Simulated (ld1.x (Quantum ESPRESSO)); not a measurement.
**Pseudopotential generation for rubidium: TM, PBE**

Aim: build the potential from the settings below, then test how well it stands in for the atom: other configurations, scattering, ghost states and the plane-wave cutoff that it needs.

Method: ld1.x (Quantum ESPRESSO) 7.5, PBE, scalar-relativistic.

**1. Starting point**

The settings as typed:

```json
{
 "element": "rubidium (Rb, Z = 37)",
 "type": "norm-conserving Troullier–Martins (Kleinman–Bylander form)",
 "frozen core": "[Kr]",
 "valence charge": "1",
 "reference configuration": "5s1 5p0",
 "partial waves": "5s (bound): rc 3.35 bohr; 5p (bound, empty): rc 3.85 bohr; 4d channel at 0.35 Ry: rc 3.04 bohr",
 "local potential": "all-electron potential smoothed inside 3.00 bohr (lloc = -1)",
 "core correction": "not asked for"
}
```

An earlier all-electron run gives the scale for the radii.

All-electron outer shells of the reference configuration (PBE, scalar-relativistic, ld1.x):

| shell | level (eV) | outermost node (bohr) | outermost maximum (bohr) |
| --- | --- | --- | --- |
| 4s | -31.89 | 0.62 | 1.25 |
| 4p | -15.96 | 0.64 | 1.42 |
| 5s | -2.23 | 1.79 | 4.38 |
| 5p | -0.75 | 2.21 | 6.21 |

**2. Generating the potential**

Input file Rb.in:

```
 &input
   title='Rb', zed=37., rel=1, dft='PBE', iswitch=3,
   config='[Kr] 4d-2 5s1 5p0',
   nld=3, rlderiv=4.20, eminld=-2.0, emaxld=5.0, deld=0.02
 /
 &inputp
   pseudotype=2, tm=.true., lloc=-1, rcloc=3.00,
   nlcc=.false.,
   file_pseudopw='Rb.UPF', file_wfcaegen='ae.wfc', file_wfcncgen='nc.wfc', file_beta='beta', file_chi='chi'
 /
3
5S  1  0   1.00   0.00  3.35  3.35  0.0
5P  2  1   0.00   0.00  3.85  3.85  0.0
4D  3  2  -2.00   0.35  3.04  3.04  0.0
 &test
   configts(1)='5s1 5p0'
 /
```

Started as:

```bash
$ ld1.x < Rb.in > Rb.out
```

Output in Rb.out (without the banner and most projector matrices):

```text
     Program LD1 v.7.5
     --------------------------- All-electron run ----------------------------

     Rb
     scalar relativistic calculation

     atomic number is 37.00
     dft =PBE   lsd =0 sic =0 latt =0  beta=0.20 tr2=1.0E-14
     Exchange-correlation= PBE
                           (   1   4   3   4   0   0   0)
     mesh =1219 r(mesh) = 100.89517 a.u. xmin = -7.00 dx = 0.01250
     1 Ry =  13.60569312 eV, c = 137.03599908

     n l     nl                  e(Ry)          e(Ha)          e(eV)
     1 0     1S 1( 2.00)     -1104.9653      -552.4827    -15033.8190
     2 0     2S 1( 2.00)      -147.6027       -73.8014     -2008.2376
     2 1     2P 1( 6.00)      -130.8456       -65.4228     -1780.2446
     3 0     3S 1( 2.00)       -21.9027       -10.9513      -298.0010
     3 1     3P 1( 6.00)       -16.5281        -8.2640      -224.8757
     4 0     4S 1( 2.00)        -2.3441        -1.1720       -31.8931
     4 1     4P 1( 6.00)        -1.1733        -0.5867       -15.9639
     3 2     3D 1(10.00)        -7.6412        -3.8206      -103.9637
     5 0     5S 1( 1.00)        -0.1640        -0.0820        -2.2314
     5 1     5P 1( 0.00)        -0.0550        -0.0275        -0.7488

     final scf error:  3.4E-15 reached in  35 iterations

     Etot =   -5962.397269 Ry,   -2981.198635 Ha,  -81122.547526 eV

     Ekin =    6106.474080 Ry,    3053.237040 Ha,   83082.812402 eV
     Encl =  -14369.272565 Ry,   -7184.636283 Ha, -195503.912926 eV
     Eh   =    2501.730071 Ry,    1250.865036 Ha,   34037.771627 eV
     Exc  =    -201.328856 Ry,    -100.664428 Ha,   -2739.218628 eV

     normalization and overlap integrals

     s(1S/1S) =  1.000000  <r> =   0.0403  <r2> =    0.0022  r(max) =   0.0264
     s(2S/2S) =  1.000000  <r> =   0.1778  <r2> =    0.0373  r(max) =   0.1498
     s(2P/2P) =  1.000000  <r> =   0.1551  <r2> =    0.0294  r(max) =   0.1196
     s(3S/3S) =  1.000000  <r> =   0.5106  <r2> =    0.2994  r(max) =   0.4500
     s(3P/3P) =  1.000000  <r> =   0.5188  <r2> =    0.3145  r(max) =   0.4444
     s(4S/4S) =  1.000000  <r> =   1.4556  <r2> =    2.4173  r(max) =   1.2543
     s(4P/4P) =  1.000000  <r> =   1.7265  <r2> =    3.4651  r(max) =   1.4213
     s(3D/3D) =  1.000000  <r> =   0.5253  <r2> =    0.3382  r(max) =   0.3922
     s(5S/5S) =  1.000000  <r> =   5.2464  <r2> =   31.6785  r(max) =   4.3780
     s(5P/5P) =  1.000000  <r> =   7.6044  <r2> =   66.9191  r(max) =   6.2126

     ------------------------ End of All-electron run ------------------------

     --------------------- Generating NC pseudopotential ---------------------

      Generating local potential from pseudized AE potential:
      Matching radius rcloc =   3.0000

      Local pseudo, rcloc= 2.972 Estimated cut-off energy=     2.79 Ry

      Wfc   5S  rcut= 3.367  Using Troullier-Martins method

      Wfc   5P  rcut= 3.816  Using Troullier-Martins method

      Wfc   4D  rcut= 3.047  Using Troullier-Martins method

     ------------------- End of pseudopotential generation -------------------

     [... the all-electron block is printed once more ...]


     Computing logarithmic derivative in   4.19063
     Computing logarithmic derivative in   4.19063
     Computing the partial wave expansion
     R is outside the sphere for l=    0 j= 0.00
     R is outside the sphere for l=    1 j= 0.00
     R is outside the sphere for l=    2 j= 0.00

     ---------------------- Testing the pseudopotential ----------------------

     Rb
     scalar relativistic calculation

     atomic number is 37.00   valence charge is  1.00
     dft =PBE   lsd =0 sic =0 latt =0  beta=0.20 tr2=1.0E-14
     mesh =1219 r(mesh) = 100.89517 xmin = -7.00 dx = 0.01250

     n l     nl             e AE (Ry)        e PS (Ry)    De AE-PS (Ry)
     1 0     5S   1( 1.00)       -0.16400       -0.16400       -0.00000
     2 1     5P   1( 0.00)       -0.05503       -0.05503       -0.00000

     eps = 3.6E-15  iter = 12

     Etot =   -5962.397269 Ry,   -2981.198635 Ha,  -81122.547526 eV
     Etotps =    -0.287914 Ry,      -0.143957 Ha,      -3.917271 eV

     Ekin =       0.092071 Ry,       0.046036 Ha,       1.252693 eV
     Encl =      -0.497419 Ry,      -0.248710 Ha,      -6.767735 eV
     Ehrt =       0.171983 Ry,       0.085991 Ha,       2.339946 eV
     Ecxc =      -0.165326 Ry,      -0.082663 Ha,      -2.249374 eV
     Epseu=       0.110777 Ry,       0.055389 Ha,       1.507200 eV

     ---------------------- End of pseudopotential test ----------------------
```

Run time: 0.73 s. Hardware: 1 thread of Neoverse-V2, shared host. (Generation and the later configuration tests together.)

All-electron and pseudo partial waves u(r) = r·R(r), from the program's wave files:

| r (bohr) | 5s AE | 5s PS |
| --- | --- | --- |
| 0.192 | -0.0198 | 0.0112 |
| 0.385 | 0.1163 | 0.0229 |
| 0.578 | 0.0194 | 0.0351 |
| 0.770 | -0.1123 | 0.0482 |
| 0.962 | -0.1870 | 0.0626 |
| 1.155 | -0.1981 | 0.0787 |
| 1.348 | -0.1622 | 0.0971 |
| 1.540 | -0.0989 | 0.1180 |
| 1.732 | -0.0231 | 0.1422 |
| 1.925 | 0.0555 | 0.1702 |
| 2.118 | 0.1305 | 0.2021 |
| 2.310 | 0.1982 | 0.2376 |
| 2.502 | 0.2577 | 0.2759 |
| 2.695 | 0.3088 | 0.3153 |
| 2.888 | 0.3516 | 0.3531 |
| 3.080 | 0.3865 | 0.3866 |
| 3.272 | 0.4143 | 0.4143 |
| 3.465 | 0.4359 | 0.4359 |
| 3.658 | 0.4519 | 0.4519 |
| 3.850 | 0.4632 | 0.4632 |
| 4.043 | 0.4704 | 0.4704 |
| 4.235 | 0.4741 | 0.4741 |
| 4.428 | 0.4747 | 0.4747 |
| 4.620 | 0.4726 | 0.4726 |
| 4.812 | 0.4680 | 0.4680 |
| 5.005 | 0.4611 | 0.4611 |

**3. Transferability test**

Input file Rb.test.in:

```
 &input
   title='Rb', zed=37., rel=1, dft='PBE', iswitch=2,
   config='[Kr] 4d-2 5s1 5p0'
 /
 &test
   file_pseudo='Rb.UPF', nconf=3,
   configts(1)='5s1 5p0',
   configts(2)='5s0.5 5p0',
   configts(3)='5s0 5p1'
 /
```

Started as:

```bash
$ ld1.x < Rb.test.in > Rb.test.out
```

Rb.test.out, the pseudopotential blocks, each with the warnings that came before it, cut to the lines that bear on the results:

```text
     ---------------------- Testing the pseudopotential ----------------------

     Rb
     scalar relativistic calculation

     atomic number is 37.00   valence charge is  1.00
     dft =PBE   lsd =0 sic =0 latt =0  beta=0.20 tr2=1.0E-14
     mesh =1219 r(mesh) = 100.89517 xmin = -7.00 dx = 0.01250

     n l     nl             e AE (Ry)        e PS (Ry)    De AE-PS (Ry)
     1 0     5S   1( 1.00)       -0.16400       -0.16400       -0.00000
     2 1     5P   1( 0.00)       -0.05503       -0.05503       -0.00000

     eps = 8.5E-15  iter =  5

     Etot =   -5962.397269 Ry,   -2981.198635 Ha,  -81122.547526 eV
     Etotps =    -0.287914 Ry,      -0.143957 Ha,      -3.917271 eV

     Ekin =       0.092071 Ry,       0.046036 Ha,       1.252693 eV
     Encl =      -0.497419 Ry,      -0.248710 Ha,      -6.767735 eV
     Ehrt =       0.171983 Ry,       0.085991 Ha,       2.339946 eV
     Ecxc =      -0.165326 Ry,      -0.082663 Ha,      -2.249374 eV
     Epseu=       0.110777 Ry,       0.055389 Ha,       1.507199 eV

     ---------------------- End of pseudopotential test ----------------------

     BEWARE! Errors in PS-KS equations
     Warning: n=1, l=0 expected 0 nodes, found 1
     ---------------------- Testing the pseudopotential ----------------------

     Rb
     [...]
     n l     nl             e AE (Ry)        e PS (Ry)    De AE-PS (Ry)
     1 0     5S   1( 0.50)       -0.30291       -0.30291        0.00000
     2 1     5P   1( 0.00)       -0.16522       -0.18435        0.01913  !

     eps = 1.0E-30  iter =  3

     Etot =   -5962.281266 Ry,   -2981.140633 Ha,  -81120.969215 eV
     Etotps =    -0.151457 Ry,      -0.075729 Ha,      -2.060678 eV
     dEtot_ae =       0.116004 Ry
     dEtot_ps =       0.136457 Ry,   Delta E=      -0.020453 Ry

     [...]
     ---------------------- End of pseudopotential test ----------------------

     ---------------------- Testing the pseudopotential ----------------------

     Rb
     [...]
     n l     nl             e AE (Ry)        e PS (Ry)    De AE-PS (Ry)
     1 0     5S   1( 0.00)       -0.21400       -0.21400        0.00000
     2 1     5P   1( 1.00)       -0.09887       -0.09681       -0.00205

     eps = 9.4E-15  iter = 36

     Etot =   -5962.285541 Ry,   -2981.142770 Ha,  -81121.027377 eV
     Etotps =    -0.182470 Ry,      -0.091235 Ha,      -2.482636 eV
     dEtot_ae =       0.111729 Ry
     dEtot_ps =       0.105444 Ry,   Delta E=       0.006285 Ry

     [...]
     ---------------------- End of pseudopotential test ----------------------
```

1 test gave no usable energy difference (5s0.5 5p0).

Energies count from the reference configuration 5s1 5p0; the error is all-electron less pseudo.

| valence configuration | charge | ΔE all-electron (eV) | error AE − PS (meV) |
| --- | --- | --- | --- |
| 5s0 5p1 | 0 | 1.520 | +86 |

**4. Logarithmic derivatives**

Taken from the files of the generation run. The phase is arctan(r·u′/u) with u = r·R, unwrapped, with energies in Ry. A pole is an energy at which the radial function vanishes at the test radius. The pseudo phase is shifted by a multiple of π to meet the all-electron one at the reference energy. Levels narrower than the energy grid can be missing from the poles. The last column is the largest difference on the grid between −1 and +1 Ry.

| channel | radius (bohr) | reference (Ry) | poles AE | poles PS | window around the reference with phases within 0.05 rad (Ry) | largest difference near zero (rad) |
| --- | --- | --- | --- | --- | --- | --- |
| s | 4.19 | -0.16 | 0.73, 4.13 | -0.19, 0.79, 3.54 | -0.2 to 2.0 | 3.135 |
| p | 4.19 | -0.06 | -1.15, 1.33, 4.87 | 0.39, 2.06 | -1.0 to 0.1 | 2.720 |
| d | 4.19 | 0.35 | 0.42, 2.58 | 0.42, 2.68 | below 1.2 | 0.005 |

Phases (rad) along the scan:

| E (Ry) | s AE | s PS | p AE | p PS |
| --- | --- | --- | --- | --- |
| -2.00 | 1.388 | 4.525 | 1.389 | -1.747 |
| -1.52 | 1.352 | 4.489 | 1.347 | -1.774 |
| -1.04 | 1.286 | 4.422 | -1.753 | -1.817 |
| -0.56 | 1.102 | 4.233 | -1.884 | -1.903 |
| -0.08 | -0.374 | -0.356 | -2.174 | -2.175 |
| 0.40 | -1.437 | -1.419 | -3.939 | -4.754 |
| 0.88 | -1.610 | -1.595 | -4.573 | -7.293 |
| 1.36 | -1.728 | -1.713 | -4.719 | -7.702 |
| 1.84 | -1.961 | -1.967 | -4.814 | -7.819 |
| 2.32 | -3.630 | -4.032 | -4.954 | -7.892 |
| 2.80 | -4.473 | -4.565 | -5.646 | -7.974 |
| 3.28 | -4.614 | -4.676 | -7.485 | -8.196 |
| 3.76 | -4.678 | -4.741 | -7.718 | -10.420 |
| 4.24 | -4.721 | -4.811 | -7.796 | -10.862 |
| 4.72 | -4.761 | -4.958 | -7.842 | -10.951 |

**5. Plane-wave convergence, by spherical Bessel functions**

A separate test, outside the generator: the pseudo-atom's Hamiltonian at the reference potential is diagonalised in spherical Bessel functions j_l(qr) that vanish at 20 bohr, with q² up to the cutoff.

All-electron valence levels (Ry): 5s -0.1640, 5p -0.0550. The lowest levels of each channel (Ry) by cutoff; the last column sums, over occupied levels, occupation times the distance from the level at 400 Ry. A positive value at high cutoff is not a bound level.

| cutoff (Ry) | s #1 | s #2 | p #1 | d #1 | f #1 | Σ f·Δε (mRy) |
| --- | --- | --- | --- | --- | --- | --- |
| 6 | -0.1639 | -0.0968 | -0.0542 | 0.0094 | 0.0811 | 0.1 |
| 8 | -0.1720 | -0.1639 | -0.0545 | 0.0066 | 0.0811 | 0.1 |
| 10 | -0.1793 | -0.1639 | -0.0545 | 0.0050 | 0.0811 | 0.1 |
| 400 | -0.1803 | -0.1640 | -0.0546 | 0.0036 | 0.0811 | 0.0 |

The sum stays within 10 mRy from 6 Ry or less and within 1 mRy from 6 Ry or less. The sum leaves out empty levels, which can need more. Ghost test: ghost state, bound below the all-electron valence or empty levels of the same l: s at -2.45 eV.

**6. Results**

| quantity | value |
| --- | --- |
| cutoffs for 10 and 1 mRy, occupied levels | 6 Ry or less and 6 Ry or less |
| bound ghosts | s at -2.45 eV |
| largest test error (AE − PS) | +86 meV, for 5s0 5p1 (1 test unsolved) |
| largest phase difference near zero energy, channels read | 3.135 rad |

**Reading.** A bound ghost (s) makes it unfit for use: electrons can fall into a state that the atom doesn't have. By total energies transferability is fair where solved: the largest error is 86 meV on 1.5 eV, for 5s0 5p1. Of the tests 1 gave no usable energy difference, which is a warning in itself. It counts as soft on the atom at that tolerance, with 6 Ry or less needed at the looser tolerance. Near zero energy the largest phase difference among the channels read is 3.13 rad, in the s channel. A step near π is an extra or missing state, not a misfit of shape. The pseudo curves have poles with no partner nearby in the atom's: s at -0.19 Ry, p at 0.39 Ry. At positive energy that is a spurious or a displaced resonance. All of this concerns the isolated atom, not yet a solid.
